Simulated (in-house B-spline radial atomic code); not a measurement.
# Ds³⁸⁺: excited configurations in jj coupling

Aim: the energies of several excited configurations of Ds³⁸⁺ above a reference configuration, each from its own self-consistent run.

Program: in-house B-spline radial atomic code version 1. Level of theory: Dirac-Hartree-Fock, average of configuration, Fermi nucleus, basis-set limit. These are calculated values, not measurements, unless marked.

## (1) The atom as given

* element: darmstadtium (Z = 110)
* charge: +38
* electrons: 72
* configuration: 1s2 2s2 2p6 3s2 3p6 3d10 4s2 4p6 4d10 4f14 5s2 5p6 5d-4
* Hamiltonian: Dirac-Coulomb
* nucleus: Fermi, rms radius 6.052 fm

In configurations, a minus sign after the shell means j = l − 1/2 and a plus sign j = l + 1/2; the count of electrons follows.

Settings, as recorded:

```ini
Z = 110
electrons = 72.0
configuration = 1s2 2s2 2p6 3s2 3p6 3d10 4s2 4p6 4d10 4f14 5s2 5p6 5d-4
hamiltonian = dirac
method = hf
spin_polarised = False
nucleus = fermi
rms_radius = 6.0522139476378785
mass_number = 282
atomic_mass = 282.166174
speed_of_light = 137.035999084
```

From the earlier run of the reference: total energy -44346.317368 hartree. Levels, eight at most:

| orbital | occupation | energy (eV) | <r> (bohr) |
| --- | --- | --- | --- |
| 4d3/2 | 4 | -2792.34 | 0.2621 |
| 4d5/2 | 6 | -2672.37 | 0.2734 |
| 4f5/2 | 6 | -2188.83 | 0.2517 |
| 4f7/2 | 8 | -2153.45 | 0.2566 |
| 5s1/2 | 2 | -1878.33 | 0.4510 |
| 5p1/2 | 2 | -1770.49 | 0.4560 |
| 5p3/2 | 4 | -1532.91 | 0.5172 |
| 5d3/2 | 4 | -1371.47 | 0.5295 |

## (2) 1s2 2s2 2p6 3s2 3p6 3d10 4s2 4p6 4d-4 4d+5 4f14 5s2 5p6 5d-2 5d+2 8f+1

The settings differ from step 1 so:

```diff
@@ -2,3 +2,3 @@
 electrons = 72.0
-configuration = 1s2 2s2 2p6 3s2 3p6 3d10 4s2 4p6 4d10 4f14 5s2 5p6 5d-4
+configuration = 1s2 2s2 2p6 3s2 3p6 3d10 4s2 4p6 4d-4 4d+5 4f14 5s2 5p6 5d-2 5d+2 8f+1
 hamiltonian = dirac
```

The program writes no log. Results of the run, from its result record (rounded, main fields):

```text
{
  "status": "converged",
  "scf [iteration, energy, orbital gradient]": [
    [1, -43985.1776951, 8.83],
    [2, -44229.4449412, 3.03],
    [3, -44255.8499914, 1.04],
    [4, -44259.0627225, 0.352],
    [5, -44259.4336901, 0.113],
    [6, -44259.481177, 0.00276],
    [7, -44259.4811906, 0.000184],
    [8, -44259.4811906, 8.34e-06],
    [9, -44259.4811906, 1.3e-07]
  ],
  "energy [hartree]": {"total": -44259.4811906, "kinetic": 62141.745636, "nuclear": -117986.93611, "coulomb": 12175.6355867, "exact_exchange": -589.926302904},
  "breit [hartree]": {"gaunt": 82.03953, "retardation": -8.31702, "frequency_dependence": -2.358307},
  "qed [hartree]": {"self_energy": 78.64133, "uehling": -27.08068, "wichmann_kroll": 1.69384},
  "recoil [hartree]": 0.0430677,
  "total_with_corrections [hartree]": -44134.8194358,
  "orbitals [hartree, bohr; first row names the columns]": [
    ["name", "occ", "eps", "<r>"],
    ["1s1/2", 2.0, -6783.7555, 0.010168],
    ["2s1/2", 2.0, -1414.2199, 0.041702],
    ["2p1/2", 2.0, -1375.4547, 0.032584],
    ["2p3/2", 4.0, -1015.5272, 0.045568],
    ["3s1/2", 2.0, -416.52517, 0.11008],
    ["3p1/2", 2.0, -398.22623, 0.10202],
    ["3p3/2", 4.0, -310.64457, 0.12494],
    ["3d3/2", 4.0, -282.64712, 0.10673],
    ["3d5/2", 6.0, -267.31937, 0.11316],
    ["4s1/2", 2.0, -152.78801, 0.23487],
    ["4p1/2", 2.0, -144.00467, 0.2305],
    ["4p3/2", 4.0, -118.3194, 0.27032],
    ["4d3/2", 4.0, -104.78017, 0.26147],
    ["4d5/2", 5.0, -100.44679, 0.27192],
    ["4f5/2", 6.0, -82.705977, 0.25012],
    ["4f7/2", 8.0, -81.334524, 0.25493],
    ["5s1/2", 2.0, -70.567701, 0.44785],
    ["5p1/2", 2.0, -66.34333, 0.45177],
    ["5p3/2", 4.0, -57.819513, 0.51254],
    ["5d3/2", 2.0, -51.703489, 0.52319],
    ["5d5/2", 2.0, -50.274086, 0.53963],
    ["8f7/2", 1.0, -14.032099, 1.9387]
  ],
  "sum_r [bohr^k]": {"-1": 1073.348, "1": 18.25246, "2": 10.20697},
  "energy_minus_base [hartree]": 86.8361772,
  "energy_minus_base_with_corrections [hartree]": 86.7120076
}
```

Wall time 0.71 s (1 thread, shared host).

energy_minus_base is the energy less that of the reference run.

## (3) Configuration 1s2 2s2 2p6 3s2 3p6 3d10 4s2 4p6 4d10 4f-5 4f+8 5s2 5p6 5d-3 5d+1 7p-1

The settings differ from step 2 so:

```diff
@@ -2,3 +2,3 @@
 electrons = 72.0
-configuration = 1s2 2s2 2p6 3s2 3p6 3d10 4s2 4p6 4d-4 4d+5 4f14 5s2 5p6 5d-2 5d+2 8f+1
+configuration = 1s2 2s2 2p6 3s2 3p6 3d10 4s2 4p6 4d10 4f-5 4f+8 5s2 5p6 5d-3 5d+1 7p-1
 hamiltonian = dirac
```

From the record:

```text
{
  "status": "converged",
  "scf [iteration, energy, orbital gradient]": [
    [1, -44021.2169493, 9.15],
    [2, -44261.2137786, 3.08],
    [3, -44286.1956673, 1.07],
    [4, -44289.2633013, 0.363],
    [5, -44289.6254987, 0.115],
    [6, -44289.669789, 0.00249],
    [7, -44289.6697987, 0.000164],
    [8, -44289.6697987, 8.52e-06],
    [9, -44289.6697987, 1.6e-07]
  ],
  "energy [hartree]": {"total": -44289.6697987, "kinetic": 62182.3611195, "nuclear": -118080.856222, "coulomb": 12200.6738348, "exact_exchange": -591.848531273},
  "breit [hartree]": {"gaunt": 82.16109, "retardation": -8.336959, "frequency_dependence": -2.35902},
  "qed [hartree]": {"self_energy": 78.65485, "uehling": -27.0824, "wichmann_kroll": 1.693987},
  "recoil [hartree]": 0.04306937,
  "total_with_corrections [hartree]": -44164.8951768,
  "orbitals [hartree, bohr; first row names the columns]": [
    ["name", "occ", "eps", "<r>"],
    ["1s1/2", 2.0, -6782.9276, 0.010168],
    ["2s1/2", 2.0, -1413.5746, 0.041707],
    ["2p1/2", 2.0, -1374.761, 0.032588],
    ["2p3/2", 4.0, -1014.9246, 0.045577],
    ["3s1/2", 2.0, -416.26014, 0.1101],
    ["3p1/2", 2.0, -397.90193, 0.10204],
    ["3p3/2", 4.0, -310.416, 0.12497],
    ["3d3/2", 4.0, -282.27528, 0.10672],
    ["3d5/2", 6.0, -267.10237, 0.11309],
    ["4s1/2", 2.0, -152.58121, 0.23482],
    ["4p1/2", 2.0, -143.6938, 0.23038],
    ["4p3/2", 4.0, -118.17674, 0.27017],
    ["4d3/2", 4.0, -104.37453, 0.26142],
    ["4d5/2", 6.0, -100.14375, 0.27202],
    ["4f5/2", 5.0, -82.426477, 0.2499],
    ["4f7/2", 8.0, -81.1912, 0.25467],
    ["5s1/2", 2.0, -70.251513, 0.44783],
    ["5p1/2", 2.0, -66.148847, 0.45203],
    ["5p3/2", 4.0, -57.439501, 0.51267],
    ["5d3/2", 3.0, -51.388866, 0.52355],
    ["5d5/2", 1.0, -49.970801, 0.53951],
    ["7p1/2", 1.0, -24.940449, 1.1613]
  ],
  "sum_r [bohr^k]": {"-1": 1074.202, "1": 17.47841, "2": 7.474552},
  "energy_minus_base [hartree]": 56.6475692,
  "energy_minus_base_with_corrections [hartree]": 56.6362666
}
```

Wall time 0.67 s (1 thread, shared host).

## (4) 1s2 2s2 2p6 3s2 3p6 3d10 4s2 4p6 4d10 4f14 5s2 5p-2 5p+3 5d-1 5d+3 8s1

The settings differ from step 3 so:

```diff
@@ -2,3 +2,3 @@
 electrons = 72.0
-configuration = 1s2 2s2 2p6 3s2 3p6 3d10 4s2 4p6 4d10 4f-5 4f+8 5s2 5p6 5d-3 5d+1 7p-1
+configuration = 1s2 2s2 2p6 3s2 3p6 3d10 4s2 4p6 4d10 4f14 5s2 5p-2 5p+3 5d-1 5d+3 8s1
 hamiltonian = dirac
```

From the record:

```text
{
  "status": "converged",
  "scf [iteration, energy, orbital gradient]": [
    [1, -44032.6936171, 9.37],
    [2, -44273.2042098, 3.2],
    [3, -44300.4438629, 1.09],
    [4, -44303.6826914, 0.365],
    [5, -44304.0443518, 0.116],
    [6, -44304.0930348, 0.00256],
    [7, -44304.0930469, 0.000149],
    [8, -44304.0930469, 8.21e-06],
    [9, -44304.0930469, 1.55e-07]
  ],
  "energy [hartree]": {"total": -44304.0930469, "kinetic": 62180.9660652, "nuclear": -118142.805824, "coulomb": 12251.5970687, "exact_exchange": -593.850356979},
  "breit [hartree]": {"gaunt": 82.06996, "retardation": -8.322715, "frequency_dependence": -2.348923},
  "qed [hartree]": {"self_energy": 78.63908, "uehling": -27.08341, "wichmann_kroll": 1.693946},
  "recoil [hartree]": 0.04304425,
  "total_with_corrections [hartree]": -44179.4020585,
  "orbitals [hartree, bohr; first row names the columns]": [
    ["name", "occ", "eps", "<r>"],
    ["1s1/2", 2.0, -6782.3244, 0.010168],
    ["2s1/2", 2.0, -1412.7217, 0.041703],
    ["2p1/2", 2.0, -1373.9267, 0.032583],
    ["2p3/2", 4.0, -1014.0622, 0.045572],
    ["3s1/2", 2.0, -415.1907, 0.1101],
    ["3p1/2", 2.0, -396.86157, 0.10205],
    ["3p3/2", 4.0, -309.34417, 0.12501],
    ["3d3/2", 4.0, -281.25418, 0.10679],
    ["3d5/2", 6.0, -266.04484, 0.11309],
    ["4s1/2", 2.0, -151.82931, 0.23528],
    ["4p1/2", 2.0, -142.95373, 0.23096],
    ["4p3/2", 4.0, -117.5482, 0.27124],
    ["4d3/2", 4.0, -103.79185, 0.26234],
    ["4d5/2", 6.0, -99.570573, 0.27299],
    ["4f5/2", 6.0, -81.705429, 0.25123],
    ["4f7/2", 8.0, -80.470365, 0.25619],
    ["5s1/2", 2.0, -69.955227, 0.44917],
    ["5p1/2", 2.0, -65.692075, 0.45328],
    ["5p3/2", 3.0, -57.494624, 0.51436],
    ["5d3/2", 1.0, -51.279394, 0.52595],
    ["5d5/2", 3.0, -49.853406, 0.54221],
    ["8s1/2", 1.0, -18.421453, 1.597]
  ],
  "sum_r [bohr^k]": {"-1": 1074.765, "1": 17.74042, "2": 8.669442},
  "energy_minus_base [hartree]": 42.2243209,
  "energy_minus_base_with_corrections [hartree]": 42.1293849
}
```

It took 0.74 s on 1 thread, shared host.

## (5) Configuration 1s2 2s2 2p6 3s2 3p6 3d10 4s2 4p6 4d-4 4d+5 4f14 5s2 5p6 5d-4 7p+1

The settings differ from step 4 so:

```diff
@@ -2,3 +2,3 @@
 electrons = 72.0
-configuration = 1s2 2s2 2p6 3s2 3p6 3d10 4s2 4p6 4d10 4f14 5s2 5p-2 5p+3 5d-1 5d+3 8s1
+configuration = 1s2 2s2 2p6 3s2 3p6 3d10 4s2 4p6 4d-4 4d+5 4f14 5s2 5p6 5d-4 7p+1
 hamiltonian = dirac
```

From the record:

```text
{
  "status": "converged",
  "scf [iteration, energy, orbital gradient]": [
    [1, -43997.6573613, 7.65],
    [2, -44242.4279385, 2.78],
    [3, -44267.7953175, 0.95],
    [4, -44270.9172107, 0.32],
    [5, -44271.289116, 0.104],
    [6, -44271.3338545, 0.00276],
    [7, -44271.3338649, 0.000236],
    [8, -44271.333865, 9.25e-06],
    [9, -44271.333865, 8.94e-08]
  ],
  "energy [hartree]": {"total": -44271.333865, "kinetic": 62160.2498688, "nuclear": -118043.950099, "coulomb": 12205.1483984, "exact_exchange": -592.782033332},
  "breit [hartree]": {"gaunt": 82.09734, "retardation": -8.320522, "frequency_dependence": -2.358766},
  "qed [hartree]": {"self_energy": 78.63893, "uehling": -27.08012, "wichmann_kroll": 1.693813},
  "recoil [hartree]": 0.04309011,
  "total_with_corrections [hartree]": -44146.620104,
  "orbitals [hartree, bohr; first row names the columns]": [
    ["name", "occ", "eps", "<r>"],
    ["1s1/2", 2.0, -6783.2391, 0.010168],
    ["2s1/2", 2.0, -1413.7578, 0.041703],
    ["2p1/2", 2.0, -1375.0168, 0.032586],
    ["2p3/2", 4.0, -1015.0427, 0.045569],
    ["3s1/2", 2.0, -416.12926, 0.11008],
    ["3p1/2", 2.0, -397.84056, 0.10203],
    ["3p3/2", 4.0, -310.24574, 0.12494],
    ["3d3/2", 4.0, -282.30387, 0.10671],
    ["3d5/2", 6.0, -266.88901, 0.11318],
    ["4s1/2", 2.0, -152.41851, 0.23489],
    ["4p1/2", 2.0, -143.6841, 0.23045],
    ["4p3/2", 4.0, -117.94372, 0.27037],
    ["4d3/2", 4.0, -104.50015, 0.26108],
    ["4d5/2", 5.0, -100.02824, 0.27216],
    ["4f5/2", 6.0, -82.369893, 0.25024],
    ["4f7/2", 8.0, -80.947316, 0.25499],
    ["5s1/2", 2.0, -70.25836, 0.44801],
    ["5p1/2", 2.0, -66.290405, 0.45257],
    ["5p3/2", 4.0, -57.382347, 0.51285],
    ["5d3/2", 4.0, -51.435247, 0.52401],
    ["7p3/2", 1.0, -23.009438, 1.2595]
  ],
  "sum_r [bohr^k]": {"-1": 1073.867, "1": 17.54779, "2": 7.713565},
  "energy_minus_base [hartree]": 74.9835029,
  "energy_minus_base_with_corrections [hartree]": 74.9113394
}
```

Run time: 0.62 s. Hardware: 1 thread, shared host.

## (6) Energies above the reference

| net move | configuration | energy above the reference (eV) | with Breit, QED, recoil (eV) | largest <r> (bohr) |
| --- | --- | --- | --- | --- |
| 3×5d3/2, 5p3/2 → 3×5d5/2, 8s | 1s2 2s2 2p6 3s2 3p6 3d10 4s2 4p6 4d10 4f14 5s2 5p-2 5p+3 5d-1 5d+3 8s1 | 1148.98 | 1146.40 | 1.60 |
| 4f5/2, 5d3/2 → 5d5/2, 7p1/2 | 1s2 2s2 2p6 3s2 3p6 3d10 4s2 4p6 4d10 4f-5 4f+8 5s2 5p6 5d-3 5d+1 7p-1 | 1541.46 | 1541.15 | 1.16 |
| 4d5/2 → 7p3/2 | 1s2 2s2 2p6 3s2 3p6 3d10 4s2 4p6 4d-4 4d+5 4f14 5s2 5p6 5d-4 7p+1 | 2040.41 | 2038.44 | 1.26 |
| 4d5/2, 2×5d3/2 → 2×5d5/2, 8f7/2 | 1s2 2s2 2p6 3s2 3p6 3d10 4s2 4p6 4d-4 4d+5 4f14 5s2 5p6 5d-2 5d+2 8f+1 | 2362.93 | 2359.55 | 1.94 |

The lowest of them is 3×5d3/2, 5p3/2 → 3×5d5/2, 8s at 1148.98 eV and the highest 4d5/2, 2×5d3/2 → 2×5d5/2, 8f7/2 at 2362.93 eV. Koopmans' estimate of the ionisation threshold is 1371.47 eV; 3 configurations exceed it by over 2 % and could autoionise. Two partly filled shells share a symmetry and can mix in the average, which may lower the energy, for: 4d5/2, 2×5d3/2 → 2×5d5/2, 8f7/2. These are averages over configurations, without correlation, not spectroscopic levels.
